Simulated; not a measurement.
# CdNiSe3: what a guessed cell relaxes into

The task: take a trial cell of CdNiSe3 to zero force and stress.

Method: DFT PBE, scalar-relativistic, plane waves, PAW.

## Step 1: Starting point

Symmetry: Pm-3m, No. 221, cubic system. The conventional cell has a = 4.858 Å, b = 4.858 Å, c = 4.858 Å, α = 90.00°, β = 90.00°, γ = 90.00°. Around Cd (site symmetry m-3m) lie 12 Se at 3.44 Å. Ni (site symmetry m-3m) has 6 Se at 2.43 Å as nearest neighbours. Around Se (site symmetry 4/mmm) lie 2 Ni at 2.43 Å and 4 Cd at 3.44 Å.

Coordinates:

```cif
data_structure
_symmetry_space_group_name_H-M 'Pm-3m'
_symmetry_Int_Tables_number 221
_cell_length_a 4.8584
_cell_length_b 4.8584
_cell_length_c 4.8584
_cell_angle_alpha 90.000
_cell_angle_beta 90.000
_cell_angle_gamma 90.000
_cell_volume 114.68
loop_
_atom_site_label
_atom_site_type_symbol
_atom_site_symmetry_multiplicity
_atom_site_Wyckoff_symbol
_atom_site_fract_x
_atom_site_fract_y
_atom_site_fract_z
_atom_site_occupancy
Cd1 Cd 1 b 0.50000 0.50000 0.50000 1
Ni1 Ni 1 a 0.00000 0.00000 0.00000 1
Se1 Se 3 d 0.50000 0.00000 0.00000 1
```

A structure generator made this guess: perovskite family, tilts a0a0a0 (Pm-3m, No. 221). The dimensions are guesses.

## Step 2: The guess as it stands, on a coarse mesh

The input, input.yaml:

```yaml
crystal:
  lattice:
    - [4.8584249, 0.0, 0.0]
    - [0.0, 4.8584249, 0.0]
    - [0.0, 0.0, 4.8584249]
  atoms:
    - { symbol: Cd, position: [0.5, 0.5, 0.5] }
    - { symbol: Ni, position: [0.0, 0.0, 0.0], spin: 2.0 }
    - { symbol: Se, position: [0.5, 0.0, 0.0] }
    - { symbol: Se, position: [0.0, 0.5, 0.0] }
    - { symbol: Se, position: [0.0, 0.0, 0.5] }
basis:
  ecutwfc: 420
kpoints:
  mp_grid: { grid: [4, 4, 4] }
hamiltonian:
  xc: pbe
scf:
  occupations: { method: gaussian, width: 0.1 }
  lower_state_search: "off"
output:
  forces: true
  stress: true
  eigenvalues: true
  populations: true
magnetization:
  spin_polarized: true
```

The run is started by

```bash
$ dft run input.yaml --threads 1 --pin off --max-ram 2048MiB --backend cpu --events-out ev --progress --plain --runs-dir out
```

What it wrote:

```text
[... 53 lines left out ...]
SCF 1 converged in 17 iterations: F = -30500.388697 eV  dr2 = 2.43e-9
SCF converged after 17 iterations
Magnetization: -0.0000 μB (43.0000 up, 43.0000 down)
Absolute magnetization: 0.0000 μB (∫|ρ↑−ρ↓|, with the PAW one-centre terms)
Spin contamination: 0.0000 ħ² per cell (⟨S²⟩ above its minimum at these occupations)
Per-site moments (μB) at R_I (Å): [(-7.544865042392918e-7, 1.4171128919786744), (2.578150377455034e-6, 1.002050135625), (-7.520625062213471e-6, 1.002050135625), (-7.52062506203075e-6, 1.002050135625), (-7.520625062065468e-6, 1.002050135625)]
Free energy (F): -30500.388697 eV
Harris-Foulkes:  -30500.388697 eV  (|F-HF|=1.56e-9)
Internal energy: -30500.361934 eV  (E = F + TS)
E sigma→0 (E₀):  -30500.375315 eV
Entropy (-TS):   -0.026763 eV (-5.353 meV/atom)
Fermi energy:    9.022828 eV
--- Per-component energies (eV) ---
  E_band       = -2025.260179
  E_kinetic    = 1136.852990
  E_local      = -15281.965966  (includes V_loc(G=0)·N_el)
  E_nonlocal   = -1108.792631
  E_hartree    = 7135.342317
  E_xc         = -568.690093
  E_vxc        = -618.165637  (∫ρ·V_xc dr)
  E_paw        = -11455.031731  (= ΣΔE_a)
  E_vpaw       = -423.869324  (= ΣTr[D̂ρ^β])
  E_aug_tail   = -0.001167  (compensation charges beyond the density's cutoff)
  E_ewald      = -10358.075653
  E_smearing   = -0.026763  (= −TS)
  E_closure    = -0.000000  (closes the sum)
  Σ components = -30500.388697   (vs F -30500.388697, Δ=0.00e0)
--- Forces (eV/Å), atoms counted from 1 ---
  atom   1  Cd     0.00000000    -0.00000000     0.00000000
  atom   2  Ni    -0.00000000     0.00000000     0.00000000
  atom   3  Se    -0.00000000     0.00000000     0.00000000
  atom   4  Se    -0.00000000     0.00000000    -0.00000000
  atom   5  Se    -0.00000000     0.00000000    -0.00000000
  max |Σ_I F_I| component: 4.76e-29 eV/Å
--- Stress (GPa, compression-positive) ---
       -3.109323       0.000000       0.000000
        0.000000      -3.109323       0.000000
       -0.000000       0.000000      -3.109323
  P = ⅓ Tr σ = -3.1093 GPa (-31.093 kbar)
--- Band table (eV; the first three rows and the last of 20) ---
  k-point 0 ↑: bands = ["-93.8981", "-93.1136", "-54.3164", "-54.3164", "-54.3164", "-54.1810", "-54.1810", "-54.1810", "-38.4925", "-38.4909", "-38.4909", "-38.4738", "-38.4738", "-38.4738", "-38.4703", "-38.4703", "-38.4703", "-38.4344", "-38.4344", "-38.4344", "-38.4344", "-38.4344", "-38.4327", "-4.7591", "-2.7642", "-2.7642", "1.0350", "1.0350", "1.0350", "1.0536", "1.0536", "4.7741", "4.7741", "4.7741", "7.3963", "7.3963", "7.3963", "7.5688", "7.8379", "7.8379", "8.3054", "8.3054", "8.3054", "8.9588", "8.9588", "8.9588", "12.2092", "15.1186", "15.1186", "16.2265", "16.2265", "16.2265", "16.3176"]
  k-point 1 ↑: bands = ["-93.8981", "-93.1136", "-54.3165", "-54.3164", "-54.3164", "-54.1810", "-54.1810", "-54.1810", "-38.4922", "-38.4909", "-38.4908", "-38.4738", "-38.4733", "-38.4733", "-38.4708", "-38.4708", "-38.4703", "-38.4344", "-38.4344", "-38.4344", "-38.4344", "-38.4342", "-38.4329", "-4.5401", "-3.0262", "-2.7400", "1.0132", "1.0132", "1.0229", "1.0360", "1.0603", "4.6006", "5.0349", "5.0349", "6.6233", "6.9025", "6.9025", "7.3986", "7.8380", "8.0514", "8.5353", "8.5353", "8.6419", "8.9023", "8.9023", "9.1965", "13.7702", "13.9319", "15.0802", "15.0802", "16.2685", "16.5811", "16.9898"]
  k-point 2 ↑: bands = ["-93.8981", "-93.1136", "-54.3165", "-54.3164", "-54.3164", "-54.1810", "-54.1810", "-54.1810", "-38.4920", "-38.4909", "-38.4908", "-38.4738", "-38.4720", "-38.4720", "-38.4720", "-38.4720", "-38.4703", "-38.4344", "-38.4344", "-38.4344", "-38.4344", "-38.4338", "-38.4333", "-4.1858", "-3.4287", "-2.7154", "0.9915", "0.9921", "0.9921", "1.0370", "1.0679", "4.8288", "5.4794", "5.4794", "5.5130", "6.2889", "6.2889", "7.4009", "7.8275", "7.8419", "8.6515", "8.6515", "8.8585", "8.9196", "8.9196", "10.6436", "12.2539", "14.5293", "14.5293", "15.9865", "17.0606", "17.7231", "18.1167"]
  k-point 9 ↓: bands = ["-93.8981", "-93.1136", "-54.3165", "-54.3165", "-54.3165", "-54.1810", "-54.1810", "-54.1810", "-38.4908", "-38.4908", "-38.4908", "-38.4722", "-38.4722", "-38.4722", "-38.4718", "-38.4718", "-38.4718", "-38.4349", "-38.4341", "-38.4341", "-38.4338", "-38.4338", "-38.4338", "-3.2924", "-3.2924", "-3.2924", "1.0629", "1.0629", "1.0898", "1.0898", "1.0898", "2.5056", "4.7260", "4.7260", "4.7260", "5.6235", "5.6235", "7.4939", "8.2078", "8.2078", "8.2078", "9.8965", "9.8965", "9.8965", "11.8206", "11.8206", "15.3289", "15.3289", "15.3289", "16.3982", "16.3982", "16.3982", "19.0827"]
--- Löwdin populations: 5 sites ---
  site symbol       q [e]    m [muB]
     0     Cd     19.0280    -0.0000
     1     Ni     17.3971     0.0000
     2     Se     16.4081    -0.0000
     3     Se     16.4081    -0.0000
     4     Se     16.4081    -0.0000
  spilling = 0.004077 (of n_electrons = 86.000000)
```

Run time: 12 s. Hardware: 1 thread of Intel Xeon Platinum 8375C at 2.90GHz (Ice Lake), shared host; peak memory 0.52 GiB.

Per atom:

| atom | Löwdin electrons |
| --- | --- |
| Cd1 | 19.03 |
| Ni2 | 17.40 |
| Se3 | 16.41 |
| Se4 | 16.41 |
| Se5 | 16.41 |

The Löwdin counts miss 0.35 of the 86 electrons, which the atomic orbitals do not span, so they are no charges.

The probe gives pressure -3.1 GPa, largest force 0.00 eV/Å, gap on this mesh none (metal). The coarse relaxation is skipped.

(Continued in part 2 of 2.)
